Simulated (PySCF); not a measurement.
# C6H10F2: a tour of settings

Aim: see how C6H10F2 (`CC/C(C)=C\C(F)F`) answers to the choice of functional, basis, grid and SCF options, and what happens with inputs that are wrong on purpose.

Programs: PySCF 2.14.0, with density-fitted response routines of our own. Each step states its level of theory. These are calculated values for one molecule in the gas phase, unless marked as measured. Atoms are numbered from 0 throughout.

## 1. The molecule as given

18 atoms, charge 0, multiplicity 1; geometry from: GFN2-xTB, altered.

Bonds of the start (Å): C0–C1 1.99, C1–C2 1.41, C2–C3 1.50, C2–C4 1.33, C4–C5 1.49, C5–F6 1.37, C5–F7 1.36, C0–H8 1.09, C0–H9 1.09, C0–H10 1.09, C1–H11 1.04, C1–H12 1.04, C3–H13 1.09, C3–H14 1.09, C3–H15 1.09, C4–H16 1.08, C5–H17 1.10.

## 2. TDDFT and polarisability: PBE0/def2-SVPD

The job: settings as JSON, then the geometry in Å.

```
{"job": {"kind": "uv", "xc": "PBE0", "basis": "def2-SVPD", "nstates": 3, "ntriplets": 5, "tda": true, "scf": {"level_shift": 0.9, "max_cycle": 100}}, "charge": 0, "multiplicity": 1}
C     -1.672964    -0.774874    -0.687405
C     -0.910700     0.162265     0.894718
C      0.193806     0.647123     0.169821
C      0.056013     2.096515    -0.172090
C      1.377508     0.043737     0.114292
C      1.632291    -1.395409     0.416367
F      1.531827    -2.170189    -0.706199
F      2.901968    -1.570552     0.863419
H     -1.897852    -0.065002    -1.479867
H     -2.591782    -1.288194    -0.414576
H     -0.967604    -1.505299    -1.074344
H     -1.809005     0.678523     0.894633
H     -0.915499    -0.781796     1.325088
H     -0.279104     2.651702     0.703424
H     -0.693933     2.225823    -0.950527
H      0.996332     2.518433    -0.514718
H      2.260676     0.584347    -0.193996
H      0.955169    -1.834572     1.165409
```

Level: TDA PBE0/def2-SVPD, vertical, gas phase, core orbitals frozen in the response.

On the command line:

```
OMP_NUM_THREADS=1 python probes_run.py task.json out
```

This one command runs all jobs of the session in turn.

Output, cut to the lines that bear on the results:

```text
final grid: 144176 points
cycle   1  E = -433.2129473854  dE =  9.798e-01  |g| = 1.022e+00  |ddm| = 6.203e+00
cycle   2  E = -433.4354293062  dE = -2.225e-01  |g| = 3.895e-01  |ddm| = 2.931e+00
cycle   3  E = -433.4626105818  dE = -2.718e-02  |g| = 1.371e-01  |ddm| = 8.367e-01
cycle   4  E = -433.4678458576  dE = -5.235e-03  |g| = 6.272e-02  |ddm| = 4.749e-01
cycle   5  E = -433.4692818832  dE = -1.436e-03  |g| = 2.950e-02  |ddm| = 1.856e-01
cycle   6  E = -433.4697414733  dE = -4.596e-04  |g| = 1.757e-02  |ddm| = 1.260e-01
cycle   7  E = -433.4699227369  dE = -1.813e-04  |g| = 1.104e-02  |ddm| = 8.311e-02
cycle   8  E = -433.4699993626  dE = -7.663e-05  |g| = 7.306e-03  |ddm| = 5.863e-02
cycle   9  E = -433.4700344115  dE = -3.505e-05  |g| = 4.962e-03  |ddm| = 3.932e-02
cycle  10  E = -433.4700511927  dE = -1.678e-05  |g| = 3.508e-03  |ddm| = 2.666e-02
[... 9 cycles left out ...]
cycle  20  E = -433.4700688593  dE = -4.260e-08  |g| = 2.419e-04  |ddm| = 1.164e-03
cycle  21  E = -433.4700688843  dE = -2.506e-08  |g| = 1.901e-04  |ddm| = 8.849e-04
cycle  22  E = -433.4700688992  dE = -1.490e-08  |g| = 1.486e-04  |ddm| = 6.674e-04
cycle  23  E = -433.4700689079  dE = -8.662e-09  |g| = 1.180e-04  |ddm| = 5.094e-04
cycle  24  E = -433.4700689131  dE = -5.164e-09  |g| = 9.367e-05  |ddm| = 3.868e-04
cycle  25  E = -433.4700689162  dE = -3.124e-09  |g| = 7.385e-05  |ddm| = 2.953e-04
cycle  26  E = -433.4700689181  dE = -1.875e-09  |g| = 5.844e-05  |ddm| = 2.254e-04
cycle  27  E = -433.4700689192  dE = -1.132e-09  |g| = 4.635e-05  |ddm| = 1.722e-04
cycle  28  E = -433.4700689199  dE = -6.897e-10  |g| = 3.660e-05  |ddm| = 1.321e-04
cycle  29  E = -433.4700689203  dE = -4.259e-10  |g| = 2.879e-05  |ddm| = 1.012e-04
level shift removed, Fock matrix diagonalised once more
converged SCF energy = -433.4700689203

Static polarisability (au): isotropic 82.000, principal 66.101 82.615 97.285

Singlet excitations
state   eV       nm        f      main configurations
  1   5.7082    217.2   0.32204   H->L 0.80, H->L+1 0.10
  2   6.1756    200.8   0.11285   H->L+1 0.78, H->L+2 0.10
  3   6.3482    195.3   0.08623   H->L+2 0.85

Triplet excitations (Tamm-Dancoff, eV): 3.2294 4.8636 6.1411 6.4065 6.7502
```

Wall time 83 s (1 thread of Intel Xeon Platinum 8488C, shared host); peak memory 0.93 GiB.

It converged, yet the result is unsound: one atom of the first bond was moved so that the bond is 1.3 times as long.

## 3. Spin-spin couplings: wB97X-D/pcseg-1

Same as in step 2 but for these lines:

```diff
@@ -1,4 +1,4 @@
-{"job": {"kind": "uv", "xc": "PBE0", "basis": "def2-SVPD", "nstates": 3, "ntriplets": 5, "tda": true, "scf": {"level_shift": 0.9, "max_cycle": 100}}, "charge": 0, "multiplicity": 1}
+{"job": {"kind": "j", "xc": "wB97X-D", "basis": "pcseg-1", "scf": {"aux": "def2-universal-jkfit"}}, "charge": 0, "multiplicity": 1}
 C     -1.672964    -0.774874    -0.687405
-C     -0.910700     0.162265     0.894718
+C     -1.086607    -0.053998     0.529613
 C      0.193806     0.647123     0.169821
```

Method: wB97X-D/pcseg-1 indirect spin-spin coupling, non-relativistic, gas phase.

Output:

```text
final grid: 144176 points
cycle   1  E = -434.0087897861  dE =  1.161e+00  |g| = 7.051e-01  |ddm| = 3.978e+00
cycle   2  E = -434.0100551538  dE = -1.265e-03  |g| = 7.769e-01  |ddm| = 9.809e-01
cycle   3  E = -434.1066852317  dE = -9.663e-02  |g| = 5.673e-02  |ddm| = 4.995e-01
cycle   4  E = -434.1072683765  dE = -5.831e-04  |g| = 2.467e-02  |ddm| = 6.915e-02
cycle   5  E = -434.1074109585  dE = -1.426e-04  |g| = 5.237e-03  |ddm| = 2.888e-02
cycle   6  E = -434.1074169536  dE = -5.995e-06  |g| = 2.076e-03  |ddm| = 7.767e-03
cycle   7  E = -434.1074181395  dE = -1.186e-06  |g| = 4.655e-04  |ddm| = 2.537e-03
cycle   8  E = -434.1074182231  dE = -8.357e-08  |g| = 1.034e-04  |ddm| = 1.127e-03
cycle   9  E = -434.1074182273  dE = -4.157e-09  |g| = 4.001e-05  |ddm| = 2.214e-04
cycle  10  E = -434.1074182279  dE = -6.123e-10  |g| = 1.111e-05  |ddm| = 7.700e-05
converged SCF energy = -434.1074182279

Indirect spin-spin couplings (Hz)
  i      j    bonds     total        FC       PSO       DSO        SD
  0 C    1 C    1     41.067    40.841     0.028     0.198         -
  0 C    2 C    2     -3.733    -3.574    -0.207     0.047         -
  0 C    3 C    3      0.609     0.576     0.050    -0.017         -
  0 C    4 C    3      3.731     3.728     0.004    -0.001         -
  0 C    5 C    4     -0.840    -0.870    -0.006     0.036         -
  0 C    6 F    5      4.089     3.253     0.642     0.107     0.086
  0 C    7 F    5      0.794     0.936     0.051    -0.201     0.008
  0 C    8 H    1    125.464   123.966     0.805     0.693         -
  0 C    9 H    1    126.732   125.236     0.847     0.649         -
  0 C   10 H    1    129.240   127.862     0.642     0.736         -
  0 C   11 H    2     -3.558    -3.635     0.226    -0.149         -
  0 C   12 H    2     -3.773    -3.839     0.185    -0.120         -
  0 C   13 H    4     -1.265    -1.219     0.168    -0.214         -
  0 C   14 H    4     -1.117    -1.158    -0.092     0.133         -
  0 C   15 H    4     -0.253    -0.187     0.184    -0.250         -
  0 C   16 H    4     -1.803    -1.730     0.194    -0.268         -
  0 C   17 H    5      0.615     0.565    -0.088     0.138         -
  1 C    2 C    1     50.228    51.177    -1.220     0.271         -
  1 C    3 C    2      2.418     2.579    -0.172     0.010         -
  1 C    4 C    2      0.045     0.328    -0.289     0.006         -
  1 C    5 C    3      3.798     3.810    -0.086     0.074         -
  1 C    6 F    4     -3.155    -3.129     0.006     0.010    -0.043
  1 C    7 F    4     -0.821    -0.593    -0.024    -0.179    -0.025
  1 C    8 H    2     -2.419    -2.477     0.172    -0.114         -
  1 C    9 H    2     -1.305    -1.379     0.210    -0.136         -
  1 C   10 H    2     -2.585    -2.661     0.149    -0.072         -
  1 C   11 H    1    134.173   132.594     0.641     0.938         -
  1 C   12 H    1    131.619   129.978     0.662     0.980         -
  1 C   13 H    3      2.163     2.148    -0.007     0.021         -
  1 C   14 H    3      2.293     2.279    -0.069     0.083         -
  1 C   15 H    3      6.572     6.734     0.244    -0.406         -
  1 C   16 H    3      5.720     5.962     0.184    -0.426         -
  1 C   17 H    4      0.154     0.008    -0.239     0.385         -
  2 C    3 C    1     51.523    52.561    -1.273     0.235         -
  2 C    4 C    1     90.012    99.587    -9.845     0.270         -
  2 C    5 C    2      4.180     4.134    -0.006     0.052         -
  2 C    6 F    3     16.075    15.629     1.321    -0.061    -0.814
  2 C    7 F    3     15.756    13.499     2.623    -0.246    -0.120
  2 C    8 H    3      1.912     1.823    -0.075     0.164         -
  2 C    9 H    3      8.065     8.191     0.218    -0.345         -
  2 C   10 H    3      2.197     2.140    -0.124     0.181         -
  2 C   11 H    2     -4.545    -4.324    -0.252     0.031         -
  2 C   12 H    2     -3.411    -3.241    -0.205     0.035         -
  2 C   13 H    2     -7.277    -7.249    -0.011    -0.017         -
  2 C   14 H    2     -6.791    -6.723    -0.058    -0.010         -
  2 C   15 H    2     -2.404    -2.042    -0.283    -0.079         -
  2 C   16 H    2     -3.178    -1.364    -1.552    -0.262         -
  2 C   17 H    3      1.087     1.299    -0.344     0.132         -
  3 C    4 C    2      1.935     2.208    -0.267    -0.005         -
  3 C    5 C    3      5.543     5.483     0.098    -0.038         -
  3 C    6 F    4     -2.497    -2.439     0.130    -0.172    -0.017
  3 C    7 F    4      0.163    -0.042     0.311    -0.185     0.079
  3 C    9 H    4     -0.190    -0.121     0.204    -0.273         -
  3 C   11 H    3      4.278     4.153    -0.043     0.168         -
  3 C   12 H    3      3.998     4.140     0.224    -0.366         -
  3 C   13 H    1    129.460   127.920     0.842     0.698         -
  3 C   14 H    1    128.005   126.441     0.850     0.715         -
  3 C   15 H    1    130.487   129.042     0.747     0.699         -
  3 C   16 H    3      5.782     5.846    -0.144     0.080         -
  3 C   17 H    4     -0.440    -0.374     0.159    -0.225         -
  4 C    5 C    1     70.957    72.324    -1.716     0.350         -
  4 C    6 F    2     13.834    15.753    -2.916     0.090     0.908
  4 C    7 F    2     32.958    33.200    -1.465     0.078     1.145
  4 C    8 H    4     -0.205    -0.213     0.114    -0.105         -
  4 C    9 H    4      0.428     0.530     0.180    -0.282         -
  4 C   11 H    3      4.472     4.672     0.199    -0.399         -
  4 C   12 H    3      3.415     3.630    -0.315     0.100         -
  4 C   13 H    3      6.433     6.611     0.096    -0.274         -
  4 C   14 H    3      7.359     7.541     0.125    -0.306         -
  4 C   15 H    3      4.658     4.862    -0.378     0.175         -
  4 C   16 H    1    152.995   151.924    -0.069     1.140         -
  4 C   17 H    2      6.775     6.952    -0.177     0.000         -
  5 C    6 F    1   -212.252  -221.597    -4.478     1.144    12.680
  5 C    7 F    1   -208.841  -214.174    -7.683     1.118    11.898
  5 C    9 H    5     -0.168    -0.161     0.071    -0.078         -
  5 C   10 H    5      0.242     0.071    -0.206     0.377         -
  5 C   11 H    4      0.612     0.646     0.147    -0.181         -
  5 C   12 H    4      0.445     0.256    -0.312     0.501         -
  5 C   13 H    4     -1.345    -1.302     0.123    -0.166         -
  5 C   16 H    2     -1.428    -1.345    -0.157     0.075         -
  5 C   17 H    1    176.727   176.009    -0.806     1.524         -
  6 F    7 F    2    359.526   147.374   131.436    -0.363    81.078
  6 F    9 H    6      0.195     0.025     0.556    -0.358    -0.028
  6 F   10 H    6      2.442     1.383    -1.363     1.937     0.485
  6 F   11 H    5      2.488     2.849     0.862    -1.067    -0.156
  6 F   12 H    5      3.209     2.625     0.696     0.108    -0.219
  6 F   13 H    5      8.376     8.346     0.772    -0.963     0.221
  6 F   14 H    5     10.422    10.503     0.451    -0.504    -0.028
  6 F   16 H    3      2.533     2.235     0.544    -0.682     0.436
  6 F   17 H    2     56.069    59.366     0.478    -0.529    -3.247
  7 F    8 H    6     -0.489    -0.052     0.529    -0.945    -0.021
  7 F    9 H    6     -0.224     0.135     0.521    -0.884     0.004
  7 F   10 H    6     -0.521    -0.088     0.167    -0.671     0.071
  7 F   12 H    5      0.725     0.921     0.140    -0.301    -0.034
  7 F   13 H    5      2.329     2.453     0.514    -0.673     0.034
  7 F   14 H    5      0.198     0.429     0.621    -0.938     0.086
  7 F   16 H    3     11.331    11.853    -0.611     0.475    -0.386
  7 F   17 H    2     49.477    52.290     0.995    -0.677    -3.132
  8 H    9 H    2    -10.845   -10.270     2.001    -2.576         -
  8 H   10 H    2    -10.696   -10.232     1.810    -2.274         -
  8 H   11 H    3      2.631     2.687     0.265    -0.320         -
  8 H   12 H    3     10.765    11.655     1.784    -2.674         -
  8 H   14 H    5      0.646     0.028    -1.406     2.025         -
  8 H   15 H    5     -0.151     0.028     0.371    -0.550         -
  8 H   17 H    6     -0.250    -0.002     0.547    -0.795         -
  9 H   10 H    2    -10.714   -10.176     1.912    -2.450         -
  9 H   11 H    3      2.016     2.110     0.300    -0.395         -
  9 H   12 H    3      2.476     2.506     0.200    -0.229         -
  9 H   13 H    5     -0.461    -0.172     0.684    -0.973         -
  9 H   14 H    5     -0.426    -0.213     0.433    -0.646         -
  9 H   15 H    5     -0.310     0.110     0.919    -1.339         -
  9 H   16 H    5     -0.467     0.016     0.948    -1.431         -
  9 H   17 H    6      0.182     0.149    -0.025     0.058         -
 10 H   11 H    3     10.219    11.098     1.768    -2.646         -
 10 H   12 H    3      2.554     2.556     0.180    -0.183         -
 10 H   13 H    5     -0.263     0.128     0.857    -1.248         -
 10 H   15 H    5     -0.273     0.005     0.547    -0.825         -
 10 H   17 H    6      0.512     0.077    -0.871     1.306         -
 11 H   12 H    2    -10.511   -10.191     1.597    -1.917         -
 11 H   16 H    4     -0.421     0.183     1.073    -1.677         -
 12 H   13 H    4     -1.229    -0.955     0.534    -0.808         -
 12 H   14 H    4     -1.002    -0.463     1.089    -1.627         -
 12 H   15 H    4      0.523     1.072     1.120    -1.668         -
 12 H   16 H    4     -1.756    -1.122     0.944    -1.577         -
 12 H   17 H    5      0.883    -0.336    -2.488     3.708         -
 13 H   14 H    2    -14.770   -14.354     1.999    -2.416         -
 13 H   15 H    2    -10.866   -10.324     2.012    -2.554         -
 13 H   16 H    4     -2.520    -2.193     0.574    -0.901         -
 13 H   17 H    5      0.432     0.633     0.418    -0.619         -
 14 H   15 H    2    -10.490    -9.943     1.982    -2.528         -
 14 H   16 H    4     -2.446    -2.072     0.655    -1.029         -
 15 H   16 H    4      0.420    -0.242    -1.393     2.056         -
 15 H   17 H    5     -0.308     0.030     0.700    -1.039         -
 16 H   17 H    3      4.351     5.249     1.595    -2.493         -
```

Wall time 45 s (1 thread of Intel Xeon Platinum 8488C, shared host); peak memory 0.89 GiB.

This basis has no tight s functions, so the Fermi-contact terms are rough.

Beyond four bonds or across contacts, the largest of 1 Hz or more: F6–H14 10.4 Hz, F6–H13 8.4 Hz, C0–F6 4.1 Hz, F6–H12 3.2 Hz.

Couplings of 1 Hz or more over one to four bonds, nine at most for each number, with means over like pairs (isotopes 13C, 19F, 1H):

```csv
pair,bonds,J (Hz),Fermi contact (Hz),dihedral (°)
C5–F6,1,-210.5,-217.9,–
C5–H17,1,176.7,176.0,–
C4–H16,1,153.0,151.9,–
C1–H11,1,132.9,131.3,–
C3–H13,1,129.3,127.8,–
C0–H8,1,127.1,125.7,–
C2–C4,1,90.0,99.6,–
C4–C5,1,71.0,72.3,–
C2–C3,1,51.5,52.6,–
F6–F7,2,359.5,147.4,–
F6–H17,2,52.8,55.8,–
C4–F6,2,23.4,24.5,–
H13–H14,2,-12.0,-11.5,–
H8–H9,2,-10.8,-10.2,–
H11–H12,2,-10.5,-10.2,–
C4–H17,2,6.8,7.0,–
C2–H13,2,-5.5,-5.3,–
C2–C5,2,4.2,4.1,–
C2–F6,3,15.9,14.6,–
F6–H16,3,6.9,7.0,–
C4–H13,3,6.1,6.3,–
C3–H16,3,5.8,5.8,-1
C1–H16,3,5.7,6.0,177
C3–C5,3,5.5,5.5,-179
H8–H11,3,5.1,5.4,–
H16–H17,3,4.4,5.2,151
C3–H11,3,4.1,4.1,–
C1–F6,4,-2.0,-1.9,–
C0–H16,4,-1.8,-1.7,–
H13–H16,4,-1.5,-1.5,–
C3–F6,4,-1.2,-1.2,–
H11–H16,4,-1.1,-0.5,–
```

Means hide unlike values in this fixed geometry: C4–F6 from 13.8 to 33.0 Hz; C2–H13 from -7.3 to -2.4 Hz; F6–H16 from 2.5 to 11.3 Hz. They hold only if the pairs exchange fast.

The spin-dipole term was solved for some atoms only; pairs without it lack that part.

(Part 1 of 2 ends here.)
